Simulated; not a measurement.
# MnNi3: one candidate of a structure search, part 4 of 4

Where does this trial cell of MnNi3 go when cell and atoms are let free?

DFT PBE, scalar-relativistic, plane waves, PAW. Earlier steps stand in the parts before.

## (5) Changed: ecutwfc 14.7 Ry

File input.yaml:

```yaml
crystal:
  lattice:
    - [4.1087574504, 0.0, 0.0]
    - [-2.0543787252, 3.5582883301, 0.0]
    - [0.0, 0.0, 4.4545547796]
  atoms:
    - { symbol: Mn, position: [0.0, 0.0, 0.5], spin: 1.64 }
    - { symbol: Ni, position: [0.3333333333, 0.6666666667, 0.5], spin: 0.27 }
    - { symbol: Ni, position: [0.6666666667, 0.3333333333, 0.5], spin: 0.27 }
    - { symbol: Ni, position: [0.0, 0.0, 0.0], spin: 0.27 }
basis:
  ecutwfc: "14.7 Ry"
kpoints:
  mp_grid: { grid: [12, 12, 12] }
hamiltonian:
  xc: pbe
scf:
  occupations: { method: gaussian, width: 0.1 }
output:
  forces: true
  eigenvalues: true
  stress: true
magnetization:
  spin_polarized: true
```

Run with:

```console
dft run input.yaml --threads 1 --pin off --max-ram 2560MiB --backend cpu --events-out ev --progress --plain --runs-dir out
```

Log:

```text
Warning: basis.ecutwfc = 200.00368890801178 eV is below the records' recommended 420 eV, and the density's cutoff is lower with it unless basis.ecutrho_ratio is high enough to keep the records' density cutoff: compare with a run at a higher cutoff
Warning: RAYON_NUM_THREADS=1 ignored (pool sized by the plan → 1); use --threads N
Engine: dft, x86_64-unknown-linux-gnu
Pseudopotentials: kind: paw
Pseudopotential: Mn, paw, valence charge 15, recommended cutoff 420 eV (normal), Mn.paw
Pseudopotential: Ni, paw, valence charge 18, recommended cutoff 420 eV (normal), Ni.paw
Functional definition: PBE
  parameter kappa = 0.804
  parameter beta = 0.06672455060314922
  exchange = pbe_x(kappa = kappa, mu = beta*pi^2/3)
  correlation = pbe_c(beta = beta)
Crystal: 4 atoms, lattice volume = 65.126 Å³
Basis set: ecut = 200.00368890801178 eV, 407 PW (Γ), exchange–correlation on 40×40×48 points (8 copies of the dense FFT grid, shifted against one another)
Bands: 43, of which v1, the nominal top of the filled ones, is band 35 counted from 1 (34 counted from 0)
Symmetry: 24 space group operations
Space group: P6/mmm (ITA 191), of the structure as read, at distance tolerance 4.0e-5 Å
Magnetic group: BNS 191.233 (UNI 1463), of the structure as read, at distance tolerance 4.0e-5 Å
k-points: 133 of 1728
Non-local potential: Mn, projectors of the file, l = 0: 3, l = 1: 2, l = 2: 3, l = 3: 1
Non-local potential: Ni, projectors of the file, l = 0: 3, l = 1: 2, l = 2: 3, l = 3: 1
PAW form: soft (Blöchl's): semilocal exchange-correlation on the pseudo side does not see the compensation charge
PAW one-centre angular grid: Mn, 590 points (default); XC on 64 Gauss nodes
PAW one-centre angular grid: Ni, 590 points (default); XC on 64 Gauss nodes
Initial density: superposition of atomic densities (chi_scale 0.1, normalization cell)
Starting moments: Σ|m| = 2.45 μB on 4 of 4 sites
Initial wavefunctions: pseudopotential atomic-orbital guess
Functional: x = pbe(κ = 0.804, μ = 0.2195149727645171), c = pbe(β = 0.06672455060314922)
SCF iter   1: F=—  HF=-21366.578346 eV  |F-HF|=—  |Δ(HF+E_count)|=         —  Δρ=1.51e-1 (↑1.51e-1 ↓1.38e-1)  dr2=1.96e1  dr2_m=2.41e0  M=1.748 μB ∫|m|=1.791 μB  β_m=0.30  ethr=3.10e-3  ⟨swp⟩=3.7  Hψ=33311  notcnv=0  defer=16
Mixer restart at iter 1: flushing history
preconditioner: auto → Kerker (q_TF=auto, 2.755 Å⁻¹)  [metal: Δε(μ)=0.001 eV  Ē_g=5.040 eV  σ=0.100 eV  W_gap=0.01  n_scr=20 (ndim 8)  ℏωp=28.0 eV  f_vac=0.061  D(μ)=10.12/eV (n_scr^D=162)]
spin=Collinear: Kerker preconditioning applied to the charge; magnetization (m = ρ↑ − ρ↓) channel mixes plain (no charge-response kernel on spin).
SCF iter   2: F=—  HF=-21352.149488 eV  |F-HF|=—  |Δ(HF+E_count)|=    1.44e1  Δρ=7.27e-2 (↑6.51e-2 ↓7.27e-2)  dr2=3.58e0  dr2_m=2.12e0  M=3.652 μB ∫|m|=3.726 μB  β_m=0.32  ethr=3.10e-3  ⟨swp⟩=2.0  Hψ=24523  notcnv=0  defer=493
SCF iter   3: F=—  HF=-21355.846685 eV  |F-HF|=—  |Δ(HF+E_count)|=    3.70e0  Δρ=1.02e-1 (↑1.02e-1 ↓7.41e-2)  dr2=6.02e0  dr2_m=3.37e0  M=4.680 μB ∫|m|=4.756 μB  β_m=0.18  ethr=3.10e-3  ⟨swp⟩=2.0  Hψ=15488  notcnv=0  defer=485
SCF iter   4: F=—  HF=-21357.818043 eV  |F-HF|=—  |Δ(HF+E_count)|=    1.97e0  Δρ=5.50e-2 (↑5.38e-2 ↓5.50e-2)  dr2=2.57e0  dr2_m=1.31e0  M=4.540 μB ∫|m|=4.626 μB  β_m=0.20  ethr=3.10e-3  ⟨swp⟩=2.0  Hψ=17459  notcnv=0  defer=490
SCF iter   5: F=—  HF=-21361.267220 eV  |F-HF|=—  |Δ(HF+E_count)|=    3.45e0  Δρ=2.40e-2 (↑2.35e-2 ↓2.40e-2)  dr2=7.29e-1  dr2_m=1.04e-1  M=4.687 μB ∫|m|=4.792 μB  β_m=0.48  ethr=3.10e-3  ⟨swp⟩=2.0  Hψ=18680  notcnv=0  defer=473
SCF iter   6: F=—  HF=-21361.542683 eV  |F-HF|=—  |Δ(HF+E_count)|=   2.75e-1  Δρ=2.72e-2 (↑2.72e-2 ↓2.20e-2)  dr2=3.02e-1  dr2_m=3.14e-1  M=4.799 μB ∫|m|=4.921 μB  β_m=0.74  ethr=1.06e-3  ⟨swp⟩=2.0  Hψ=18603  notcnv=0  defer=472
SCF iter   7: F=—  HF=-21361.511482 eV  |F-HF|=—  |Δ(HF+E_count)|=   3.12e-2  Δρ=8.61e-3 (↑5.79e-3 ↓8.61e-3)  dr2=2.09e-1  dr2_m=9.00e-3  M=4.803 μB ∫|m|=4.916 μB  β_m=0.87  ethr=4.38e-4  ⟨swp⟩=1.9  Hψ=15431  notcnv=0  defer=503
SCF iter   8: F=—  HF=-21361.472012 eV  |F-HF|=—  |Δ(HF+E_count)|=   3.95e-2  Δρ=1.47e-2 (↑1.47e-2 ↓9.64e-3)  dr2=4.57e-2  dr2_m=8.36e-2  M=4.799 μB ∫|m|=4.912 μB  β_m=0.94  ethr=3.04e-4  ⟨swp⟩=2.0  Hψ=16049  notcnv=0  defer=516
SCF iter   9: F=—  HF=-21361.465735 eV  |F-HF|=—  |Δ(HF+E_count)|=   6.28e-3  Δρ=1.02e-2 (↑1.02e-2 ↓8.47e-3)  dr2=1.65e-2  dr2_m=4.76e-2  M=4.797 μB ∫|m|=4.912 μB  β_m=0.89  ethr=6.62e-5  ⟨swp⟩=1.9  Hψ=15409  notcnv=0  defer=527
SCF iter  10: F=—  HF=-21361.461479 eV  |F-HF|=—  |Δ(HF+E_count)|=   4.26e-3  Δρ=5.02e-3 (↑5.02e-3 ↓4.19e-3)  dr2=3.34e-3  dr2_m=1.21e-2  M=4.801 μB ∫|m|=4.920 μB  β_m=0.94  ethr=2.39e-5  ⟨swp⟩=2.0  Hψ=14351  notcnv=0  defer=533
SCF iter  11: F=—  HF=-21361.460540 eV  |F-HF|=—  |Δ(HF+E_count)|=   9.39e-4  Δρ=1.45e-3 (↑9.33e-4 ↓1.45e-3)  dr2=1.02e-3  dr2_m=5.85e-4  M=4.798 μB ∫|m|=4.921 μB  β_m=0.97  ethr=4.85e-6  ⟨swp⟩=1.7  Hψ=13149  notcnv=0  defer=543
SCF iter  12: F=—  HF=-21361.460437 eV  |F-HF|=—  |Δ(HF+E_count)|=   1.03e-4  Δρ=3.09e-4 (↑3.09e-4 ↓2.52e-4)  dr2=1.25e-4  dr2_m=5.74e-6  M=4.798 μB ∫|m|=4.922 μB  β_m=0.99  ethr=1.48e-6  ⟨swp⟩=2.0  Hψ=16124  notcnv=0  defer=543
SCF iter  13: F=—  HF=-21361.460474 eV  |F-HF|=—  |Δ(HF+E_count)|=   3.77e-5  Δρ=2.40e-4 (↑2.02e-4 ↓2.40e-4)  dr2=9.27e-5  dr2_m=1.42e-6  M=4.798 μB ∫|m|=4.922 μB  β_m=0.77  ethr=1.81e-7  ⟨swp⟩=2.0  Hψ=16297  notcnv=0  defer=543
SCF iter  14: F=—  HF=-21361.459164 eV  |F-HF|=—  |Δ(HF+E_count)|=   1.31e-3  Δρ=1.94e-4 (↑7.99e-5 ↓1.94e-4)  dr2=2.88e-5  dr2_m=3.51e-6  M=4.797 μB ∫|m|=4.922 μB  β_m=0.89  ethr=1.34e-7  ⟨swp⟩=2.0  Hψ=16782  notcnv=0  defer=543
SCF iter  15: F=—  HF=-21361.459166 eV  |F-HF|=—  |Δ(HF+E_count)|=   1.45e-6  Δρ=4.57e-5 (↑3.46e-5 ↓4.57e-5)  dr2=2.63e-6  dr2_m=2.75e-7  M=4.797 μB ∫|m|=4.922 μB  β_m=0.94  ethr=4.17e-8  ⟨swp⟩=2.1  Hψ=15260  notcnv=0  defer=543
SCF iter  16: F=—  HF=-21361.459167 eV  |F-HF|=—  |Δ(HF+E_count)|=   1.05e-6  Δρ=2.57e-5 (↑2.36e-5 ↓2.57e-5)  dr2=9.06e-7  dr2_m=7.81e-8  M=4.797 μB ∫|m|=4.921 μB  β_m=0.96  ethr=3.82e-9  ⟨swp⟩=2.0  Hψ=17684  notcnv=0  defer=543
SCF iter  17: F=—  HF=-21361.459167 eV  |F-HF|=—  |Δ(HF+E_count)|=   6.63e-9  Δρ=8.37e-6 (↑3.12e-6 ↓8.37e-6)  dr2=6.76e-8  dr2_m=1.01e-8  M=4.797 μB ∫|m|=4.922 μB  β_m=0.98  ethr=1.31e-9  ⟨swp⟩=2.1  Hψ=15521  notcnv=0  defer=543
SCF iter  18: F=—  HF=-21361.459167 eV  |F-HF|=—  |Δ(HF+E_count)|=   2.55e-8  Δρ=1.03e-5 (↑4.68e-6 ↓1.03e-5)  dr2=1.19e-7  dr2_m=8.68e-9  M=4.797 μB ∫|m|=4.921 μB  β_m=0.99  ethr=9.80e-11  ⟨swp⟩=2.0  Hψ=15368  notcnv=0  defer=543
SCF iter  19: F=-21361.459167 eV  HF=-21361.459167 eV  |F-HF|=2.95e-10  |Δ(HF+E_count)|=   7.05e-9  Δρ=1.13e-6 (↑1.13e-6 ↓9.47e-7)  dr2=1.07e-9  dr2_m=1.19e-10  M=4.797 μB ∫|m|=4.922 μB  ethr=9.80e-11  ⟨swp⟩=6.7  Hψ=33575  notcnv=0
SCF 1 converged in 19 iterations: F = -21361.459167 eV  dr2 = 1.07e-9
SCF converged after 19 iterations
Magnetization: 4.7974 μB (36.8987 up, 32.1013 down)
Absolute magnetization: 4.9215 μB (∫|ρ↑−ρ↓|, with the PAW one-centre terms)
Spin contamination: 0.0929 ħ² per cell (⟨S²⟩ above its minimum at these occupations)
Per-site moments (μB) at R_I (Å): [(3.25073644549576, 0.9187519232925), (0.38249441862993255, 0.9785292907685597), (0.3824944186299321, 0.9785292907685597), (0.49544890178326734, 0.9187519232925)]
Free energy (F): -21361.459167 eV
Harris-Foulkes:  -21361.459167 eV  (|F-HF|=2.95e-10)
Internal energy: -21361.446000 eV  (E = F + TS)
E sigma→0 (E₀):  -21361.452584 eV
Entropy (-TS):   -0.013166 eV (-3.292 meV/atom)
Fermi energy:    10.494394 eV
--- Per-component energies (eV) ---
  E_band       = -1576.551372
  E_kinetic    = 1281.009030
  E_local      = -16160.155656  (includes V_loc(G=0)·N_el)
  E_nonlocal   = 2299.915472
  E_hartree    = 6879.036867
  E_xc         = -374.545082
  E_vxc        = -481.104320  (∫ρ·V_xc dr)
  E_paw        = -6372.157982  (= ΣΔE_a)
  E_vpaw       = -2274.386805  (= ΣTr[D̂ρ^β])
  E_aug_tail   = 0.098434  (compensation charges beyond the density's cutoff)
  E_ewald      = -8914.647083
  E_smearing   = -0.013166  (= −TS)
  E_closure    = 0.000000  (closes the sum)
  Σ components = -21361.459167   (vs F -21361.459167, Δ=0.00e0)
--- Forces (eV/Å), atoms counted from 1 ---
  atom   1  Mn     0.00000000     0.00000000     0.00000000
  atom   2  Ni     0.00000000    -0.00000000     0.00000000
  atom   3  Ni    -0.00000000     0.00000000    -0.00000000
  atom   4  Ni    -0.00000000    -0.00000000    -0.00000000
  max |Σ_I F_I| component: 1.85e-17 eV/Å
--- Stress (GPa, compression-positive) ---
       -6.767557      -0.000000      -0.000000
       -0.000000      -6.767557      -0.000000
       -0.000000      -0.000000      -7.677126
  P = ⅓ Tr σ = -7.0707 GPa (-70.707 kbar)
--- Band table (eV; the first three rows and the last of 266) ---
  k-point 0 ↑: bands = ["-94.3772", "-94.3263", "-94.2799", "-71.9418", "-54.1060", "-54.0713", "-54.0713", "-54.0519", "-54.0519", "-53.6749", "-53.6749", "-53.4076", "-53.0917", "-40.3273", "-40.3273", "-40.1610", "4.0298", "6.3559", "7.7188", "7.7188", "7.7414", "7.7414", "8.2046", "8.2046", "8.3824", "8.5182", "8.5182", "9.3259", "9.3259", "9.4571", "9.4571", "10.1702", "10.1702", "10.2106", "10.2106", "10.4373", "11.3701", "11.9771", "16.0354", "17.0670", "17.0670", "18.6905", "18.6905"]
  k-point 1 ↑: bands = ["-94.4065", "-94.3639", "-94.3520", "-71.9923", "-54.4168", "-54.1552", "-54.1552", "-54.0869", "-54.0869", "-53.7460", "-53.7460", "-53.5791", "-53.5633", "-40.3597", "-40.3597", "-40.3374", "4.0635", "6.2816", "7.5912", "7.5912", "7.6924", "7.6924", "8.1741", "8.1741", "8.2956", "8.5108", "8.5108", "8.8189", "8.8189", "9.4362", "9.4362", "9.4636", "9.4636", "9.7335", "10.1721", "10.1721", "10.3809", "11.6375", "16.2953", "17.0844", "17.0844", "18.6399", "18.6399"]
  k-point 2 ↑: bands = ["-94.3888", "-94.3545", "-94.3419", "-71.9797", "-54.4070", "-54.0483", "-54.0483", "-54.0306", "-54.0306", "-53.6959", "-53.6959", "-53.6171", "-53.5145", "-40.3367", "-40.3088", "-40.3088", "4.1962", "6.4187", "7.6498", "7.6498", "7.7582", "7.7582", "8.3591", "8.3591", "8.4616", "8.5291", "8.5291", "8.7829", "8.7829", "9.3515", "9.3515", "9.7001", "9.7001", "9.7900", "10.1895", "10.1895", "10.3366", "11.0423", "17.3616", "17.3616", "17.3648", "18.8279", "18.8279"]
  k-point 132 ↓: bands = ["-93.8984", "-93.8984", "-93.7922", "-68.3942", "-53.7639", "-53.6316", "-53.5371", "-53.5371", "-53.4444", "-53.1603", "-53.1603", "-53.0783", "-53.0783", "-36.8304", "-36.7339", "-36.7339", "7.5742", "7.6259", "7.6259", "8.1791", "8.7819", "8.7819", "9.0494", "9.0494", "9.2653", "9.8600", "9.8600", "9.9214", "9.9214", "10.4069", "10.4493", "10.6201", "11.1044", "11.4720", "11.4720", "11.9141", "11.9141", "12.2935", "12.5216", "12.5216", "14.4607", "14.4607", "24.0841"]
```

Wall time 64 s (1 thread of Intel Xeon Platinum 8259CL at 2.50GHz (Skylake/Cascade Lake), shared host); peak memory 0.61 GiB.

```csv
run,ending,energy change,pressure (GPa),gap (eV),abs. moment (μB),force (eV/Å),cycles,time
step 4,converged,0,0.0,0.00,4.57,0.00,-,8.4 min
variant,converged,+13.09 eV/atom,-7.1,0.00,4.92,0.00,19,64 s
```

Changing the cutoff moves the energy by +13.09 eV/atom, and the pressure goes from 0.0 to -7.1 GPa and the absolute moment goes from 4.57 to 4.92 μB. The lower cutoff gives the higher energy: the smaller basis describes the state less well. The log warns that the cutoff is under what these potentials recommend, so the shift is basis error. The variant is not converged in its settings.

## (6) Results

What follows sums up all 4 parts. Changes of volume or cell count from the first structure of part 1.

| quantity | value |
| --- | --- |
| symmetry at the end (tolerance 0.05 Å) | space group P6/mmm (No. 191) |
| conventional cell | a = 4.109 Å, b = 4.109 Å, c = 4.455 Å, α = 90.00°, β = 90.00°, γ = 120.00° |
| volume | 16.28 Å³/atom |
| energy over the elements | +1.05 eV/atom |
| gap on the mesh | none (metal) |
| total moment | 4.44 μB/cell |

The space group P6/mmm (No. 191) is kept, and the volume per atom grows by 57.7 % from the first guess. The formation energy is positive, so the separate elements lie lower. No finished test with a distortion of lower symmetry is shown, so the end may be a saddle point. Other magnetic orders were not searched.
